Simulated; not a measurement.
# KSn4O: a trial structure relaxed, part 2 of 2

Aim: relax a trial structure of KSn4O and see where it ends.

DFT PBE, scalar-relativistic, plane waves, PAW.

**4. Relaxation on the finer mesh**

The end of the coarse run is made exact in the group found at a tolerance of 0.06 Å and reduced to its primitive cell.

Input file input.yaml:

```yaml
crystal:
  lattice:
    - [0.0, 4.3749329649, 4.3749329649]
    - [4.3749329649, 0.0, 4.3749329649]
    - [4.3749329649, 4.3749329649, 0.0]
  atoms:
    - { symbol: K, position: [0.25, 0.25, 0.25] }
    - { symbol: Sn, position: [0.6257824328, 0.6257824328, 0.6257824328] }
    - { symbol: Sn, position: [0.6257824328, 0.6257824328, 0.1226527015] }
    - { symbol: Sn, position: [0.6257824328, 0.1226527015, 0.6257824328] }
    - { symbol: Sn, position: [0.1226527015, 0.6257824328, 0.6257824328] }
    - { symbol: O, position: [0.0, 0.0, 0.0] }
basis:
  ecutwfc: 420
kpoints:
  mp_grid: { grid: [8, 8, 8] }
hamiltonian:
  xc: pbe
scf:
  occupations: { method: gaussian, width: 0.1 }
output:
  forces: true
  stress: true
  eigenvalues: true
relax:
  adjacent_minimum: "off"
  f_tol: 0.01
  max_steps: 80
  cell: { stress_tol: 0.05 }
```

The run is started by

```
dft run input.yaml --threads 1 --pin off --max-ram 2560MiB --backend cpu --events-out ev --progress --plain --runs-dir out
```

The log of the run:

```text
Warning: RAYON_NUM_THREADS=1 ignored (pool sized by the plan → 1); use --threads N
Engine: dft, aarch64-unknown-linux-gnu
Pseudopotentials: kind: paw
Pseudopotential: K, paw, valence charge 9, recommended cutoff 420 eV (normal), K.paw
Pseudopotential: Sn, paw, valence charge 14, recommended cutoff 420 eV (normal), Sn.paw
Pseudopotential: O, paw, valence charge 6, recommended cutoff 420 eV (normal), O.paw
Functional definition: PBE
  parameter kappa = 0.804
  parameter beta = 0.06672455060314922
  exchange = pbe_x(kappa = kappa, mu = beta*pi^2/3)
  correlation = pbe_c(beta = beta)
Crystal: 6 atoms, lattice volume = 167.473 Å³
Basis set: ecut = 420 eV, 3287 PW (Γ), exchange–correlation on 90×90×90 points (8 copies of the dense FFT grid, shifted against one another)
Bands: 43, of which v1, the nominal top of the filled ones, is band 36 counted from 1 (35 counted from 0)
Symmetry: 24 space group operations
Space group: F-43m (ITA 216), of the structure as read, at distance tolerance 5.5e-5 Å
k-points: 29 of 512 (time reversal used)
Non-local potential: K, projectors of the file, l = 0: 3, l = 1: 2, l = 2: 2
Non-local potential: Sn, projectors of the file, l = 0: 2, l = 1: 2, l = 2: 2, l = 3: 2
Non-local potential: O, projectors of the file, l = 0: 2, l = 1: 2, l = 2: 1
PAW form: soft (Blöchl's): semilocal exchange-correlation on the pseudo side does not see the compensation charge
PAW one-centre angular grid: K, 110 points (default); XC on 64 Gauss nodes
PAW one-centre angular grid: Sn, 590 points (default); XC on 64 Gauss nodes
PAW one-centre angular grid: O, 110 points (default); XC on 64 Gauss nodes
Initial density: superposition of atomic densities (neutral atoms: chi_scale 0, normalization atom), corrected by the library's trained network
Initial wavefunctions: pseudopotential atomic-orbital guess
Functional: x = pbe(κ = 0.804, μ = 0.2195149727645171), c = pbe(β = 0.06672455060314922)
SCF iter   1: F=—  HF=-26198.060199 eV  |F-HF|=—  |Δ(HF+E_count)|=         —  Δρ=1.79e-3  dr2=1.15e-2  ethr=1.77e-3  ⟨swp⟩=8.0  Hψ=5266  notcnv=0  defer=3
preconditioner: auto → Kerker (q_TF=auto, 2.365 Å⁻¹)  [metal: Δε(μ)=0.050 eV  Ē_g=17.768 eV  σ=0.100 eV  W_gap=0.27  n_scr=26 (ndim 8)  ℏωp=23.8 eV  f_vac=0.003  D(μ)=3.57/eV (n_scr^D=14)]
SCF iter   2: F=—  HF=-26198.060159 eV  |F-HF|=—  |Δ(HF+E_count)|=   3.93e-5  Δρ=1.17e-3  dr2=4.44e-3  ethr=1.61e-5  ⟨swp⟩=2.1  Hψ=1727  notcnv=0  defer=3
SCF iter   3: F=—  HF=-26198.059344 eV  |F-HF|=—  |Δ(HF+E_count)|=   8.15e-4  Δρ=3.19e-4  dr2=5.76e-4  ethr=6.25e-6  ⟨swp⟩=2.0  Hψ=1503  notcnv=0  defer=3
SCF iter   4: F=—  HF=-26198.059225 eV  |F-HF|=—  |Δ(HF+E_count)|=   1.20e-4  Δρ=1.41e-4  dr2=1.14e-4  ethr=8.11e-7  ⟨swp⟩=2.0  Hψ=1363  notcnv=0  defer=3
SCF iter   5: F=—  HF=-26198.059200 eV  |F-HF|=—  |Δ(HF+E_count)|=   2.49e-5  Δρ=6.08e-5  dr2=1.48e-5  ethr=1.61e-7  ⟨swp⟩=2.0  Hψ=1495  notcnv=0  defer=3
SCF iter   6: F=—  HF=-26198.059248 eV  |F-HF|=—  |Δ(HF+E_count)|=   4.77e-5  Δρ=3.28e-5  dr2=3.69e-6  ethr=2.08e-8  ⟨swp⟩=3.0  Hψ=2380  notcnv=0  defer=3
SCF iter   7: F=—  HF=-26198.059247 eV  |F-HF|=—  |Δ(HF+E_count)|=   3.13e-7  Δρ=7.14e-6  dr2=2.16e-7  ethr=5.19e-9  ⟨swp⟩=3.0  Hψ=2239  notcnv=0  defer=3
SCF iter   8: F=-26198.059247 eV  HF=-26198.059247 eV  |F-HF|=5.03e-9  |Δ(HF+E_count)|=  6.40e-10  Δρ=2.41e-6  dr2=1.78e-8  ethr=1.41e-10  ⟨swp⟩=10.7  Hψ=5260  notcnv=0
SCF 1 converged in 8 iterations: F = -26198.059247 eV  dr2 = 1.78e-8
relax step   1: F+E_penalty+E_count = -26198.05924719 eV  Δ(F+E_penalty+E_count) = +0.000e0 eV  max|allowed force component| = 2.088e-2 eV/Å  Δτ_max = 0.0000 Å  P = -0.168 GPa  Ω = 167.473 Å³  (8 SCF iters, dr2 threshold 1.00e-7 eV, accepted)
Crystal: 6 atoms, lattice volume = 166.621 Å³
Initial density: handed on by an earlier stage of this run
Initial wavefunctions: those handed on with the density
iter 1 solved again at ethr=4.57e-6 eV; its pass at ethr=3.10e-3 eV (dr2=3.24e-3 eV) is discarded
SCF iter   1: F=—  HF=-26198.060251 eV  |F-HF|=—  |Δ(HF+E_count)|=         —  Δρ=1.03e-3  dr2=3.24e-3  ethr=4.57e-6  ⟨swp⟩=3.0  Hψ=6105  notcnv=0
preconditioner: auto → Kerker (q_TF=auto, 2.367 Å⁻¹)  [metal: Δε(μ)=0.057 eV  Ē_g=17.800 eV  σ=0.100 eV  W_gap=0.29  n_scr=26 (ndim 8)  ℏωp=23.9 eV  f_vac=0.000  D(μ)=3.67/eV (n_scr^D=14)]
SCF iter   2: F=—  HF=-26198.060100 eV  |F-HF|=—  |Δ(HF+E_count)|=   1.50e-4  Δρ=4.67e-4  dr2=7.32e-4  ethr=4.57e-6  ⟨swp⟩=1.0  Hψ=1247  notcnv=0
SCF iter   3: F=—  HF=-26198.060052 eV  |F-HF|=—  |Δ(HF+E_count)|=   4.79e-5  Δρ=4.51e-5  dr2=8.81e-6  ethr=1.03e-6  ⟨swp⟩=1.0  Hψ=1247  notcnv=0
SCF iter   4: F=—  HF=-26198.060097 eV  |F-HF|=—  |Δ(HF+E_count)|=   4.47e-5  Δρ=2.24e-5  dr2=1.51e-6  ethr=1.24e-8  ⟨swp⟩=2.6  Hψ=2226  notcnv=0
SCF iter   5: F=—  HF=-26198.060097 eV  |F-HF|=—  |Δ(HF+E_count)|=   4.02e-7  Δρ=8.63e-6  dr2=2.39e-7  ethr=2.13e-9  ⟨swp⟩=2.3  Hψ=2142  notcnv=0
SCF iter   6: F=-26198.060097 eV  HF=-26198.060097 eV  |F-HF|=1.04e-8  |Δ(HF+E_count)|=   3.30e-8  Δρ=2.34e-6  dr2=2.25e-8  ethr=9.89e-11  ⟨swp⟩=7.0  Hψ=4856  notcnv=0
SCF 2 converged in 6 iterations: F = -26198.060097 eV  dr2 = 2.25e-8
relax step   2: F+E_penalty+E_count = -26198.06009670 eV  Δ(F+E_penalty+E_count) = -8.495e-4 eV  max|allowed force component| = 2.342e-2 eV/Å  Δτ_max = 0.0046 Å  P = +0.015 GPa  Ω = 166.621 Å³  energy of the carried Pulay correction = +4.755e-4 eV  (6 SCF iters, dr2 threshold 7.02e-8 eV, accepted)
Crystal: 6 atoms, lattice volume = 166.703 Å³
iter 1 solved again at ethr=7.91e-8 eV; its pass at ethr=3.10e-3 eV (dr2=5.61e-5 eV) is discarded
SCF iter   1: F=—  HF=-26198.060217 eV  |F-HF|=—  |Δ(HF+E_count)|=         —  Δρ=1.53e-4  dr2=6.05e-5  ethr=7.91e-8  ⟨swp⟩=2.1  Hψ=5323  notcnv=0
preconditioner: auto → Kerker (q_TF=auto, 2.367 Å⁻¹)  [metal: Δε(μ)=0.051 eV  Ē_g=17.801 eV  σ=0.100 eV  W_gap=0.27  n_scr=26 (ndim 8)  ℏωp=23.9 eV  f_vac=0.000  D(μ)=3.64/eV (n_scr^D=14)]
SCF iter   2: F=—  HF=-26198.060217 eV  |F-HF|=—  |Δ(HF+E_count)|=   4.02e-8  Δρ=7.38e-5  dr2=1.54e-5  ethr=7.91e-8  ⟨swp⟩=1.0  Hψ=1247  notcnv=0
SCF iter   3: F=—  HF=-26198.060248 eV  |F-HF|=—  |Δ(HF+E_count)|=   3.13e-5  Δρ=1.31e-5  dr2=5.57e-7  ethr=2.17e-8  ⟨swp⟩=1.5  Hψ=1268  notcnv=0
iter 4 did not close the SCF: its close was put off for the readings that it lacked (scf_convergence_deferred on its scf_iter line)
SCF iter   4: F=-26198.060248 eV  HF=-26198.060248 eV  |F-HF|=1.46e-8  |Δ(HF+E_count)|=   3.87e-8  Δρ=4.19e-6  dr2=3.25e-8  ethr=7.85e-10  ⟨swp⟩=2.6  Hψ=2012  notcnv=0
iter 5 did not close the SCF: its close was put off for the readings that it lacked (scf_convergence_deferred on its scf_iter line)
SCF iter   5: F=-26198.060248 eV  HF=-26198.060248 eV  |F-HF|=1.06e-9  |Δ(HF+E_count)|=   3.59e-9  Δρ=9.24e-7  dr2=3.66e-9  ethr=4.58e-11  ⟨swp⟩=2.0  Hψ=1844  notcnv=0
SCF iter   6: F=-26198.060248 eV  HF=-26198.060248 eV  |F-HF|=2.33e-10  |Δ(HF+E_count)|=  1.09e-10  Δρ=4.68e-7  dr2=7.20e-10  ethr=5.16e-12  ⟨swp⟩=3.0  Hψ=3388  notcnv=0
SCF 3 converged in 6 iterations: F = -26198.060248 eV  dr2 = 7.20e-10
relax step   3: F+E_penalty+E_count = -26198.06024847 eV  Δ(F+E_penalty+E_count) = -1.518e-4 eV  max|allowed force component| = 2.608e-4 eV/Å  Δτ_max = 0.0024 Å  P = -0.003 GPa  Ω = 166.703 Å³  energy of the carried Pulay correction = +4.294e-4 eV  (6 SCF iters, dr2 threshold 3.43e-8 eV, accepted)
Initial wavefunctions: pseudopotential atomic-orbital guess (no wavefunctions were taken with the density)
iter 1 solved again at ethr=4.36e-7 eV; its pass at ethr=3.10e-3 eV (dr2=3.10e-4 eV) is discarded
SCF iter   1: F=—  HF=-26198.059848 eV  |F-HF|=—  |Δ(HF+E_count)|=         —  Δρ=1.28e-5  dr2=9.34e-8  ethr=4.36e-7  ⟨swp⟩=3.0  Hψ=8239  notcnv=0
eigensolver tolerance schedule: the retry pair's looser diagonalisation over-reported the residual by 3315.89 of it (diagonalisation noise at 0.87 of the residual, at the tolerance the schedule requests for it); recorded, not acted on — ethr = c·dr2/N_el stays at c = 1.0e-1
preconditioner: auto → Kerker (q_TF=auto, 2.367 Å⁻¹)  [metal: Δε(μ)=0.050 eV  Ē_g=17.801 eV  σ=0.100 eV  W_gap=0.26  n_scr=26 (ndim 8)  ℏωp=23.9 eV  f_vac=0.000  D(μ)=3.64/eV (n_scr^D=14)]
SCF iter   2: F=—  HF=-26198.059881 eV  |F-HF|=—  |Δ(HF+E_count)|=   3.29e-5  Δρ=6.17e-6  dr2=1.78e-8  ethr=1.31e-10  ⟨swp⟩=3.0  Hψ=2592  notcnv=0
SCF iter   3: F=—  HF=-26198.059881 eV  |F-HF|=—  |Δ(HF+E_count)|=   2.29e-8  Δρ=6.67e-7  dr2=4.21e-10  ethr=2.51e-11  ⟨swp⟩=2.0  Hψ=1675  notcnv=0
SCF iter   4: F=—  HF=-26198.059881 eV  |F-HF|=—  |Δ(HF+E_count)|=  4.04e-10  Δρ=2.26e-7  dr2=6.60e-11  ethr=1.00e-12  ⟨swp⟩=1.1  Hψ=1251  notcnv=0
iter 5 did not close the SCF: its close was put off for the readings that it lacked (scf_convergence_deferred on its scf_iter line)
SCF iter   5: F=-26198.059881 eV  HF=-26198.059881 eV  |F-HF|=1.46e-11  |Δ(HF+E_count)|=  2.91e-11  Δρ=5.73e-8  dr2=1.26e-11  ethr=1.00e-12  ⟨swp⟩=1.0  Hψ=1247  notcnv=0
iter 6 did not close the SCF: its close was put off for the readings that it lacked (scf_convergence_deferred on its scf_iter line)
SCF iter   6: F=-26198.059881 eV  HF=-26198.059881 eV  |F-HF|=7.28e-12  |Δ(HF+E_count)|=  7.28e-12  Δρ=2.27e-8  dr2=3.06e-12  ethr=1.00e-12  ⟨swp⟩=1.0  Hψ=1247  notcnv=0
iter 7 did not close the SCF: its close was put off for the readings that it lacked (scf_convergence_deferred on its scf_iter line)
SCF iter   7: F=-26198.059881 eV  HF=-26198.059881 eV  |F-HF|=3.64e-12  |Δ(HF+E_count)|=  7.28e-12  Δρ=6.61e-9  dr2=1.56e-13  ethr=1.00e-12  ⟨swp⟩=1.0  Hψ=1247  notcnv=0
iter 8 did not close the SCF: its close was put off for the readings that it lacked (scf_convergence_deferred on its scf_iter line)
SCF iter   8: F=-26198.059881 eV  HF=-26198.059881 eV  |F-HF|=1.46e-11  |Δ(HF+E_count)|=  1.09e-11  Δρ=2.39e-9  dr2=1.91e-14  ethr=1.00e-12  ⟨swp⟩=1.0  Hψ=1247  notcnv=0
SCF iter   9: F=-26198.059881 eV  HF=-26198.059881 eV  |F-HF|=1.09e-11  |Δ(HF+E_count)|=  1.09e-11  Δρ=9.97e-10  dr2=2.97e-15  ethr=1.00e-12  ⟨swp⟩=1.9  Hψ=2720  notcnv=0
SCF 4 converged in 9 iterations: F = -26198.059881 eV  dr2 = 2.97e-15
relax step   4: F+E_penalty+E_count = -26198.05988099 eV  Δ(F+E_penalty+E_count) = +3.675e-4 eV  max|allowed force component| = 2.527e-4 eV/Å  Δτ_max = 0.0000 Å  P = -0.007 GPa  Ω = 166.703 Å³  stress off target by 6.50e-3 GPa  SCF on the basis re-selected at this cell (its energy is not comparable with the rows above)  (9 SCF iters)
basis re-selected at this cell: Δ(F+E_penalty+E_count) = +3.675e-4 eV, ΔP = -0.003 GPa vs the last step (what re-selecting the basis moved, of the pressure what is left beyond the Pulay correction that the steps carried, after the strain that the cell walked since its last selection, with what the two solves' SCF thresholds leave and, on support functions, any second-order correction that the steps lacked; it is no measure of the basis error at this ecutwfc). This SCF's stress stands 6.50e-3 GPa from its target on what of the cell is left free (relax.cell.stress_tol is 5.00e-2 GPa) and its largest allowed force component is 2.53e-4 eV/Å (relax.f_tol is 1.00e-2 eV/Å): within both
SCF converged after 9 iterations
Free energy (F): -26198.059881 eV
Harris-Foulkes:  -26198.059881 eV  (|F-HF|=1.09e-11)
Internal energy: -26198.041684 eV  (E = F + TS)
E sigma→0 (E₀):  -26198.050783 eV
Entropy (-TS):   -0.018197 eV (-3.033 meV/atom)
Fermi energy:    7.407180 eV
--- Per-component energies (eV) ---
  E_band       = -575.682747
  E_kinetic    = 1166.909071
  E_local      = -5083.355055  (includes V_loc(G=0)·N_el)
  E_nonlocal   = -68.723452
  E_hartree    = 2764.093300
  E_xc         = -1736.754652
  E_vxc        = -639.476129  (∫ρ·V_xc dr)
  E_paw        = -17480.724336  (= ΣΔE_a)
  E_vpaw       = -1479.226038  (= ΣTr[D̂ρ^β])
  E_aug_tail   = 0.002257  (compensation charges beyond the density's cutoff)
  E_ewald      = -5759.488818
  E_smearing   = -0.018197  (= −TS)
  E_closure    = -0.000000  (closes the sum)
  Σ components = -26198.059881   (vs F -26198.059881, Δ=0.00e0)
--- Forces (eV/Å), atoms counted from 1 ---
  atom   1  K      0.00000000    -0.00000000    -0.00000000
  atom   2  Sn     0.00025267     0.00025267     0.00025267
  atom   3  Sn    -0.00025267    -0.00025267     0.00025267
  atom   4  Sn    -0.00025267     0.00025267    -0.00025267
  atom   5  Sn     0.00025267    -0.00025267    -0.00025267
  atom   6  O      0.00000000     0.00000000    -0.00000000
  max |Σ_I F_I| component: 1.78e-17 eV/Å
--- Stress (GPa, compression-positive) ---
       -0.006503      -0.000000      -0.000000
       -0.000000      -0.006503       0.000000
       -0.000000       0.000000      -0.006503
  P = ⅓ Tr σ = -0.0065 GPa (-0.065 kbar)
--- Band table (eV; the first three rows and the last of 29) ---
  k-point 0: bands = ["-22.8824", "-14.2282", "-14.1370", "-14.1370", "-14.1334", "-14.1334", "-14.1334", "-13.9998", "-13.9998", "-13.9998", "-13.9130", "-13.9130", "-13.9130", "-13.8999", "-13.8999", "-13.8531", "-13.8531", "-13.8531", "-13.7637", "-13.7637", "-13.7637", "-7.6976", "-6.4238", "-6.4238", "-6.4238", "-2.6764", "2.4358", "2.4358", "2.4358", "2.5616", "4.9546", "4.9546", "4.9546", "6.6601", "6.6601", "7.0188", "7.0188", "7.0188", "10.6758", "13.0748", "13.0748", "13.0748", "13.5132"]
  k-point 1: bands = ["-22.8824", "-14.2192", "-14.1346", "-14.1346", "-14.1302", "-14.1220", "-14.1220", "-13.9996", "-13.9970", "-13.9970", "-13.9154", "-13.9154", "-13.9130", "-13.9017", "-13.9017", "-13.8652", "-13.8543", "-13.8543", "-13.7759", "-13.7759", "-13.7637", "-7.6969", "-6.4274", "-6.4242", "-6.4242", "-2.6080", "1.4884", "2.3655", "2.3655", "3.3787", "5.0779", "5.0779", "5.2366", "6.5791", "6.5791", "6.9595", "7.2300", "7.2300", "10.9407", "12.7173", "12.7173", "12.7534", "13.1422"]
  k-point 2: bands = ["-22.8824", "-14.1979", "-14.1317", "-14.1317", "-14.1177", "-14.0865", "-14.0865", "-13.9990", "-13.9886", "-13.9886", "-13.9243", "-13.9243", "-13.9131", "-13.9044", "-13.9044", "-13.8991", "-13.8604", "-13.8604", "-13.8069", "-13.8069", "-13.7637", "-7.6952", "-6.4358", "-6.4251", "-6.4251", "-2.4139", "0.5724", "2.2180", "2.2180", "3.8104", "5.2987", "5.2987", "6.1599", "6.6374", "6.6374", "6.8782", "7.6197", "7.6197", "11.4154", "11.4154", "11.5583", "11.9872", "12.7697"]
  k-point 28: bands = ["-22.8823", "-14.1023", "-14.1014", "-14.0949", "-14.0871", "-14.0080", "-13.9965", "-13.9965", "-13.9934", "-13.9622", "-13.9609", "-13.9525", "-13.9478", "-13.9363", "-13.9306", "-13.9098", "-13.9096", "-13.8637", "-13.8624", "-13.8451", "-13.8439", "-7.6911", "-6.4458", "-6.4330", "-6.4282", "-1.3100", "-1.2504", "1.5145", "1.6980", "5.4075", "5.6363", "6.2236", "6.9018", "6.9651", "7.0082", "7.2693", "8.7775", "8.8100", "9.1479", "9.3572", "11.3498", "11.8896", "12.1372"]
--- Relaxed structure (3 steps of the walk, 3 accepted, 1 SCFs on fresh bases) ---
  F+E_penalty+E_count = -26198.05988099 eV   max|allowed force component| = 2.527e-4 eV/Å   (the final SCF, on the basis selected at the relaxed cell)
  cell:  # Å, volume = 166.7032 Å³
    - [-3.057223219737354e-34, 4.368221533928898, 4.368221533928898]
    - [4.368221533928898, 7.388289447698604e-34, 4.368221533928898]
    - [4.368221533928898, 4.368221533928898, 1.3502735887173312e-33]
  atoms:
    - { symbol: K, position: [0.25, 0.25, 0.25] }
    - { symbol: Sn, position: [0.6256361423296429, 0.6256361423296429, 0.6256361423296429] }
    - { symbol: Sn, position: [0.6256361423296429, 0.6256361423296429, 0.12309157301107132] }
    - { symbol: Sn, position: [0.6256361423296429, 0.12309157301107132, 0.6256361423296428] }
    - { symbol: Sn, position: [0.12309157301107132, 0.6256361423296429, 0.6256361423296428] }
    - { symbol: O, position: [2.0271483413433107e-17, 2.0271483413433107e-17, 2.0271483413433107e-17] }
```

Wall time 72 s (1 thread of Arm Neoverse V2, shared host); peak memory 0.48 GiB.

Step by step:

| step | energy from step 1 (eV/cell) | largest force component (eV/Å) | pressure (GPa) | volume (Å³) |
| --- | --- | --- | --- | --- |
| 1 | 0.0000 | 0.0209 | -0.17 | 167.47 |
| 2 | -0.0009 | 0.0234 | 0.01 | 166.62 |
| 3 | -0.0010 | 0.0003 | 0.00 | 166.70 |
| 4 | -0.0006 | 0.0003 | -0.01 | 166.70 |

Step 1 is the start. Step 4 repeats the geometry before it on a plane-wave basis chosen anew for that cell, so its energy need not be comparable with the rows above.

Lengths and angles in the start's conventional setting:

|  | before | after | change |
| --- | --- | --- | --- |
| a (Å) | 8.750 | 8.736 | -0.2 % |
| b (Å) | 8.750 | 8.736 | -0.2 % |
| c (Å) | 8.750 | 8.736 | -0.2 % |
| volume (Å³/atom) | 27.91 | 27.78 | -0.5 % |
| shortest distance (Å) | 3.074 | 3.073 | 0.0 % |
| space group (0.01 Å) | F-43m | F-43m | same |

Forces and stress were held to the start's 24 operations: a distortion of lower symmetry was not tested.

**5. Summary of results**

This closing draws on all 2 parts. Changes of volume or cell count from the first structure of part 1.

```
                                                                       quantity                                                                      value
                                         symmetry at the end (tolerance 0.05 Å)                                                space group F-43m (No. 216)
                                                              conventional cell  a = 8.736 Å, b = 8.736 Å, c = 8.736 Å, α = 90.00°, β = 90.00°, γ = 90.00°
                                                                         volume                                                              27.78 Å³/atom
energy over the elements (uncorrected; H, N, O, F and Cl as molecules), grey Sn                                                              +0.26 eV/atom
                                                                gap on the mesh                                                               none (metal)
```

What this shows: The space group F-43m (No. 216) is kept, and the volume per atom grows by 12.3 % from the first guess. The formation energy is positive, so the separate elements lie lower. No finished test with a distortion of lower symmetry is shown, so the end may be a saddle point. Spin polarisation is off in the runs that give these values; a magnetic solution could lie lower.
